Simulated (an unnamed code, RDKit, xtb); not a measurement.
# Isomers of C2H9NO2Si2, a sample narrowed down, part 2 of 2

Which of a sample of isomers of C2H9NO2Si2 is the most stable in the gas at 298.15 K, and what are its properties? The sample is small against all isomers, and the most stable one of this formula need not be in it.

xtb, the unnamed code and PySCF; isolated molecules.

### Step 6. After refinement

```
label     spin  r2SCAN-D4/def2-SVP (kcal/mol)  PBE0-D3(BJ)/def2-SVP, relaxed (kcal/mol)  time
c025a  singlet                            0.0                                       0.0  61 s
c995b  singlet                           10.1                                       9.7  43 s
c549a  singlet                           13.1                                      10.9  28 s
c502d  singlet                           19.0                                      16.2  44 s
```

c025a: Bond lengths: C1–C2 1.340 Å, C2–Si6 1.870 Å, O4–Si6 1.662 Å, N3–Si7 1.724 Å, O4–Si7 1.658 Å, O5–Si7 1.656 Å, C1–H8 1.096 Å, C1–H9 1.098 Å, C2–H10 1.100 Å, Si6–H11 1.492 Å, Si6–H12 1.495 Å, Si7–H13 1.482 Å, N3–H14 1.014 Å, N3–H15 1.015 Å, O5–H16 0.964 Å. Some angles: C1–C2–Si6 124.4°, C2–Si6–O4 110.4°, Si6–O4–Si7 135.2°, N3–Si7–O4 104.6°, N3–Si7–O5 109.9°, O4–Si7–O5 112.0°, C1–C2–H10 118.0°, Si6–C2–H10 117.6°, C2–C1–H8 121.7°, C2–C1–H9 122.1°.

c995b: Bond lengths: C1–C2 1.506 Å, C2–N3 1.367 Å, C2–O4 1.220 Å, N3–Si6 1.770 Å, O5–Si6 1.645 Å, O5–Si7 1.672 Å, C1–H8 1.096 Å, C1–H9 1.101 Å, C1–H10 1.100 Å, N3–H11 1.013 Å, Si6–H12 1.487 Å, Si6–H13 1.486 Å, Si7–H14 1.490 Å, Si7–H15 1.490 Å, Si7–H16 1.493 Å. Some angles: C1–C2–N3 117.4°, C1–C2–O4 122.9°, N3–C2–O4 119.7°, C2–N3–Si6 117.1°, N3–Si6–O5 111.6°, Si6–O5–Si7 137.9°, C2–C1–H8 109.1°, C2–C1–H9 109.9°, C2–C1–H10 111.1°, C2–N3–H11 118.9°.

c549a: Bond lengths: C1–N3 1.452 Å, C2–O4 1.418 Å, C2–Si6 1.917 Å, N3–Si6 1.742 Å, N3–Si7 1.737 Å, O4–Si7 1.664 Å, O5–Si7 1.653 Å, C1–H8 1.105 Å, C1–H9 1.104 Å, C1–H10 1.102 Å, Si6–H11 1.499 Å, Si6–H12 1.500 Å, C2–H13 1.104 Å, C2–H14 1.105 Å, Si7–H15 1.480 Å, O5–H16 0.962 Å. Some angles: C1–N3–Si6 124.4°, C1–N3–Si7 122.9°, Si6–N3–Si7 112.7°, C2–O4–Si7 119.8°, O4–C2–Si6 108.7°, C2–Si6–N3 97.2°, N3–Si7–O4 100.8°, N3–Si7–O5 113.4°, O4–Si7–O5 112.7°, N3–C1–H8 112.6°.

c502d: Bond lengths: C1–C2 1.535 Å, C1–O4 1.413 Å, C2–O5 1.414 Å, N3–Si6 1.751 Å, N3–Si7 1.712 Å, O4–Si7 1.677 Å, O5–Si7 1.678 Å, Si6–H8 1.494 Å, Si6–H9 1.492 Å, Si6–H10 1.494 Å, N3–H11 1.015 Å, Si7–H12 1.482 Å, C1–H13 1.102 Å, C1–H14 1.106 Å, C2–H15 1.106 Å, C2–H16 1.101 Å. Some angles: C1–C2–O5 107.1°, C2–C1–O4 107.0°, C1–O4–Si7 110.0°, C2–O5–Si7 110.1°, Si6–N3–Si7 125.0°, N3–Si7–O4 118.6°, N3–Si7–O5 106.7°, O4–Si7–O5 95.8°, C1–C2–H15 110.7°, C1–C2–H16 111.8°.

### Step 7. Harmonic analysis of the finalists

The lowest few in one piece go on as finalists (c502d drops out). In this search the thermal terms come from GFN2-xTB at its own nearest minimum. The first, c025a:

Contents of start.xyz:

```xyz
16
c025a
C      1.266194     2.180469    -2.572751
C      0.438106     1.143044    -2.755020
N      2.778392     1.876594     0.707194
O      0.825064     0.204749    -0.036637
O      3.367735    -0.237523    -0.980225
Si    -0.082818    -0.042663    -1.406354
Si     2.445354     0.231161     0.312878
H      1.536312     2.852585    -3.395649
H      1.707110     2.410918    -1.593979
H      0.029108     0.980533    -3.762654
H     -1.515069     0.171781    -1.048210
H      0.075642    -1.443689    -1.902561
H      2.727017    -0.778517     1.360660
H      3.714605     2.154837     0.980292
H      2.079233     2.395107     1.228562
H      3.305227     0.337069    -1.751781
```

Launch:

```sh
$ xtb start.xyz --gfn 2 --ohess tight
```

Log, shortened:

```text
[...]
         ::                     SUMMARY                     ::
         :::::::::::::::::::::::::::::::::::::::::::::::::::::
         :: total energy             -23.518094730960 Eh    ::
         :: gradient norm              0.000124051729 Eh/a0 ::
         :: HOMO-LUMO gap              4.402968000639 eV    ::
         ::.................................................::
         :: SCC energy               -23.779103812991 Eh    ::
         :: -> isotropic ES            0.087622405905 Eh    ::
         :: -> anisotropic ES          0.002971257200 Eh    ::
         :: -> anisotropic XC          0.005586176814 Eh    ::
         :: -> dispersion             -0.012109062370 Eh    ::
         :: repulsion energy           0.261009082031 Eh    ::
         :: add. restraining           0.000000000000 Eh    ::
         :: total charge              -0.000000000000 e     ::
         :::::::::::::::::::::::::::::::::::::::::::::::::::::
[...]
          | TOTAL ENERGY              -23.518094730970 Eh   |
          | TOTAL ENTHALPY            -23.395504372003 Eh   |
          | TOTAL FREE ENERGY         -23.444638579376 Eh   |
          | GRADIENT NORM               0.000124257985 Eh/α |
[...]
```

Hardware: 4 threads of Arm Neoverse V1, shared host.

### Step 8. Thermal terms of the finalists

As xtb prints them, at 298.15 K, with its own treatment of low modes:

```csv
label,SMILES,spin,lowest mode (cm⁻¹),zero-point (kcal/mol),G − E (kcal/mol)
c025a,C=C[SiH2]O[Si@H](N)O,singlet,26,69.1,46.1
c995b,CC(=O)N[SiH2]O[SiH3],singlet,41,67.5,44.4
c549a,CN1[SiH2]CO[Si@@H]1O,singlet,75,71.2,49.5
```

### Step 9. Energies at the top level

Single points at CCSD(T)/def2-SVP + MP2/def2-TZVPP - MP2/def2-SVP on the refined geometries decide the order.

c025a, CCSD(T)/def2-SVP:

Contents of input.yaml:

```yaml
crystal:
  periodic: [false, false, false]
  atoms:
    - {symbol: C, position_ang: [1.266194, 2.180469, -2.572751]}
    - {symbol: C, position_ang: [0.438106, 1.143044, -2.755020]}
    - {symbol: N, position_ang: [2.778392, 1.876594, 0.707194]}
    - {symbol: O, position_ang: [0.825064, 0.204749, -0.036637]}
    - {symbol: O, position_ang: [3.367735, -0.237523, -0.980225]}
    - {symbol: Si, position_ang: [-0.082818, -0.042663, -1.406354]}
    - {symbol: Si, position_ang: [2.445354, 0.231161, 0.312878]}
    - {symbol: H, position_ang: [1.536312, 2.852585, -3.395649]}
    - {symbol: H, position_ang: [1.707110, 2.410918, -1.593979]}
    - {symbol: H, position_ang: [0.029108, 0.980533, -3.762654]}
    - {symbol: H, position_ang: [-1.515069, 0.171781, -1.048210]}
    - {symbol: H, position_ang: [0.075642, -1.443689, -1.902561]}
    - {symbol: H, position_ang: [2.727017, -0.778517, 1.360660]}
    - {symbol: H, position_ang: [3.714605, 2.154837, 0.980292]}
    - {symbol: H, position_ang: [2.079233, 2.395107, 1.228562]}
    - {symbol: H, position_ang: [3.305227, 0.337069, -1.751781]}
basis:
  gaussian:
    orbitals: def2-SVP
correlation:
  method: ccsd_t
  frozen_orbitals: {"N": 1, Si: 5, C: 1, O: 1, H: 0}
```

Launch:

```sh
$ dft run input.yaml --threads 4 --pin off --max-ram 7830MiB --events-out events.jsonl --progress --plain --runs-dir runs
```

Log, shortened:

```text
Warning: RAYON_NUM_THREADS=4 ignored (pool sized by the plan → 4); use --threads N
Functional definition: HF
  name "HF"
[...]
1487 factors; integrals over basis functions are off by at most 1.5e-3 eV
[...]
mean field -23477.31711597 eV, -862.7754905149 hartree, gradient 1.5e-6 eV, S^2 0.000000; 0 other end points of the search recorded, 0 dependent functions left out
15 core orbitals not correlated: weight in the atoms' cores, before any rotation towards them, 1.000 or more for the frozen orbitals, at most 0.000 for the correlated occupied ones
reference -23477.31711597 eV, -862.7754905149 hartree; 21, 21 occupied and 115, 115 virtual orbitals, 1487 factors
second order -27.09818281 eV of doubles, -0.00000000 eV of singles
cycle   1  -27.98715872 eV  change   -8.9e-1 eV  update   1.2e-1
[...]
cycle   8  -28.88497625 eV  change    4.3e-5 eV  update   4.0e-5
perturbative correction -0.79461471 eV, -0.0292015520 hartree
Total energy: -23506.99670694 eV, -863.8661953652 hartree
```

It took 30 s on 4 threads of Arm Neoverse V1, shared host; peak memory 1.3 GiB.

### Step 10. c025a at MP2/def2-TZVPP

Edit input.yaml of step 9 so:

```diff
@@ -5,3 +5,3 @@
     - {symbol: C, position_ang: [0.438106, 1.143044, -2.755020]}
-    - {symbol: N, position_ang: [2.778392, 1.876594, 0.707194]}
+    - {symbol: "N", position_ang: [2.778392, 1.876594, 0.707194]}
     - {symbol: O, position_ang: [0.825064, 0.204749, -0.036637]}
@@ -20,6 +20,3 @@
 basis:
-  gaussian:
-    orbitals: def2-SVP
-correlation:
-  method: ccsd_t
-  frozen_orbitals: {"N": 1, Si: 5, C: 1, O: 1, H: 0}
+  gaussian: {orbitals: def2-TZVPP}
+correlation: {method: mp2, frozen_orbitals: {"N": 1, Si: 5, C: 1, O: 1, H: 0}}
```

Launch:

```sh
$ dft run input.yaml --threads 4 --pin off --max-ram 7830MiB --events-out events.jsonl --progress --plain --runs-dir runs
```

Log, shortened:

```text
Warning: RAYON_NUM_THREADS=4 ignored (pool sized by the plan → 4); use --threads N
Functional definition: HF
  name "HF"
[...]
2151 factors; integrals over basis functions are off by at most 1.1e-3 eV
[...]
mean field -23492.79544058 eV, -863.3443084528 hartree, gradient 5.3e-6 eV, S^2 0.000000; 0 other end points of the search recorded, 0 dependent functions left out
15 core orbitals not correlated: weight in the atoms' cores, before any rotation towards them, 1.000 or more for the frozen orbitals, at most 0.000 for the correlated occupied ones
reference -23492.79544058 eV, -863.3443084528 hartree; 21, 21 occupied and 329, 329 virtual orbitals, 2151 factors
second order -34.14073975 eV of doubles, -0.00000000 eV of singles
Total energy: -23526.93618034 eV, -864.5989574973 hartree
```

Wall time 10 s (4 threads of Arm Neoverse V1, shared host); peak memory 1.4 GiB.

### Step 11. c995b at CCSD(T)/def2-SVP

Contents of input.yaml:

```yaml
crystal:
  periodic: [false, false, false]
  atoms:
    - {symbol: C, position_ang: [-0.142350, -3.380026, -0.932177]}
    - {symbol: C, position_ang: [0.262449, -2.088802, -0.270274]}
    - {symbol: N, position_ang: [-0.011649, -0.927479, -0.937661]}
    - {symbol: O, position_ang: [0.804454, -2.044994, 0.821976]}
    - {symbol: O, position_ang: [-0.239909, 0.795680, 1.288502]}
    - {symbol: Si, position_ang: [0.495166, 0.583267, -0.167899]}
    - {symbol: Si, position_ang: [-0.255207, 0.058514, 2.788985]}
    - {symbol: H, position_ang: [0.227976, -4.220368, -0.334609]}
    - {symbol: H, position_ang: [-1.240072, -3.439929, -0.997617]}
    - {symbol: H, position_ang: [0.259354, -3.443971, -1.954614]}
    - {symbol: H, position_ang: [-0.503453, -0.974640, -1.822240]}
    - {symbol: H, position_ang: [0.031195, 1.642326, -1.103261]}
    - {symbol: H, position_ang: [1.974087, 0.595946, -0.024269]}
    - {symbol: H, position_ang: [1.121208, -0.299850, 3.232052]}
    - {symbol: H, position_ang: [-1.143649, -1.137613, 2.780825]}
    - {symbol: H, position_ang: [-0.822998, 1.063633, 3.735920]}
basis:
  gaussian:
    orbitals: def2-SVP
correlation:
  method: ccsd_t
  frozen_orbitals: {"N": 1, Si: 5, C: 1, O: 1, H: 0}
```

Launch:

```sh
$ dft run input.yaml --threads 4 --pin off --max-ram 7830MiB --events-out events.jsonl --progress --plain --runs-dir runs
```

Log, shortened:

```text
Warning: RAYON_NUM_THREADS=4 ignored (pool sized by the plan → 4); use --threads N
Functional definition: HF
  name "HF"
[...]
1486 factors; integrals over basis functions are off by at most 1.1e-3 eV
[...]
mean field -23476.84264036 eV, -862.7580538577 hartree, gradient 1.2e-6 eV, S^2 0.000000; 0 other end points of the search recorded, 0 dependent functions left out
15 core orbitals not correlated: weight in the atoms' cores, before any rotation towards them, 1.000 or more for the frozen orbitals, at most 0.000 for the correlated occupied ones
reference -23476.84264036 eV, -862.7580538577 hartree; 21, 21 occupied and 115, 115 virtual orbitals, 1486 factors
second order -27.06180594 eV of doubles, -0.00000000 eV of singles
cycle   1  -27.84596151 eV  change   -7.8e-1 eV  update   1.4e-1
[...]
cycle   9  -28.85142423 eV  change   -4.0e-5 eV  update   3.6e-5
perturbative correction -0.83221240 eV, -0.0305832416 hartree
Total energy: -23506.52627698 eV, -863.8489073833 hartree
```

It took 30 s on 4 threads of Arm Neoverse V1, shared host; peak memory 1.3 GiB.

### Step 12. The ranking

Energies in kcal/mol from c025a; G adds the thermal terms to the CCSD(T)/def2-SVP + MP2/def2-TZVPP - MP2/def2-SVP energy. The columns left of the relaxed level are at the tight-binding geometries.

| label | SMILES | spin | GFN2-xTB | HF/STO-3G | r2SCAN-D4/def2-SVP | PBE0-D3(BJ)/def2-SVP | HF/def2-SVP | MP2/def2-SVP | CCSD(T)/def2-SVP + MP2/def2-TZVPP - MP2/def2-SVP | G | share at equilibrium | T1 |
| --- | --- | --- | --- | --- | --- | --- | --- | --- | --- | --- | --- | --- |
| c025a | C=C[SiH2]O[Si@H](N)O | singlet | 0.0 | 0.0 | 0.0 | 0.0 | 0.0 | 0.0 | 0.0 | 0.0 | 100.0 % | 0.012 |
| c995b | CC(=O)N[SiH2]O[SiH3] | singlet | -14.9 | -13.4 | 10.1 | 9.7 | 10.9 | 11.8 | 24.0 | 22.3 | < 0.1 % | 0.014 |
| c549a | CN1[SiH2]CO[Si@@H]1O | singlet | -4.2 | -38.9 | 13.1 | 10.9 | 19.7 | 17.1 | 21.0 | 24.4 | < 0.1 % | 0.012 |

Lowest found: c025a, `C=C[SiH2]O[Si@H](N)O`, a singlet. Bond lengths: C1–C2 1.340 Å, C2–Si6 1.870 Å, O4–Si6 1.662 Å, N3–Si7 1.724 Å, O4–Si7 1.658 Å, O5–Si7 1.656 Å, C1–H8 1.096 Å, C1–H9 1.098 Å, C2–H10 1.100 Å, Si6–H11 1.492 Å, Si6–H12 1.495 Å, Si7–H13 1.482 Å, N3–H14 1.014 Å, N3–H15 1.015 Å, O5–H16 0.964 Å. Some angles: C1–C2–Si6 124.4°, C2–Si6–O4 110.4°, Si6–O4–Si7 135.2°, N3–Si7–O4 104.6°, N3–Si7–O5 109.9°, O4–Si7–O5 112.0°, C1–C2–H10 118.0°, Si6–C2–H10 117.6°, C2–C1–H8 121.7°, C2–C1–H9 122.1°.

```xyz
16

C     1.2662    2.1805   -2.5728
C     0.4381    1.1430   -2.7550
N     2.7784    1.8766    0.7072
O     0.8251    0.2047   -0.0366
O     3.3677   -0.2375   -0.9802
Si   -0.0828   -0.0427   -1.4064
Si    2.4454    0.2312    0.3129
H     1.5363    2.8526   -3.3956
H     1.7071    2.4109   -1.5940
H     0.0291    0.9805   -3.7627
H    -1.5151    0.1718   -1.0482
H     0.0756   -1.4437   -1.9026
H     2.7270   -0.7785    1.3607
H     3.7146    2.1548    0.9803
H     2.0792    2.3951    1.2286
H     3.3052    0.3371   -1.7518
```

### Step 13. What came out

This closing draws on all 2 parts.

| quantity | value |
| --- | --- |
| lowest structure found | C=C[SiH2]O[Si@H](N)O, singlet |
| next finalist | CC(=O)N[SiH2]O[SiH3], singlet, 22.3 kcal/mol higher in G |
| share at equilibrium, among the finalists | 100.0 % |
| funnel | 45 starts, 43 minima at GFN2-xTB, 17 screening runs, 4 relaxed, 3 ranked |

What this shows: `C=C[SiH2]O[Si@H](N)O` comes out lowest. The margin of 22.3 kcal/mol over the next finalist is beyond the usual error of the last level; it says nothing of structures that weren't ranked. r2SCAN-D4/def2-SVP, PBE0-D3(BJ)/def2-SVP, HF/def2-SVP and MP2/def2-SVP already put its bonding pattern lowest among the structures in one piece; GFN2-xTB favours the singlet CC(=O)N[SiH2]O[SiH3] (c995a, not a finalist); HF/STO-3G favours the singlet [SiH3]N[SiH]1OCCO1 (c502d, not a finalist). 8 minima inside the window were never screened. The search is not exhaustive (a finite list of starts, one conformer a finalist), so a lower isomer can't be ruled out. Only 14 drawn patterns were tried, so whole families of isomers are missing, and the result ranks this sample alone. The lowest isomer need not be the one that is made and kept in a bottle, which depends on barriers.
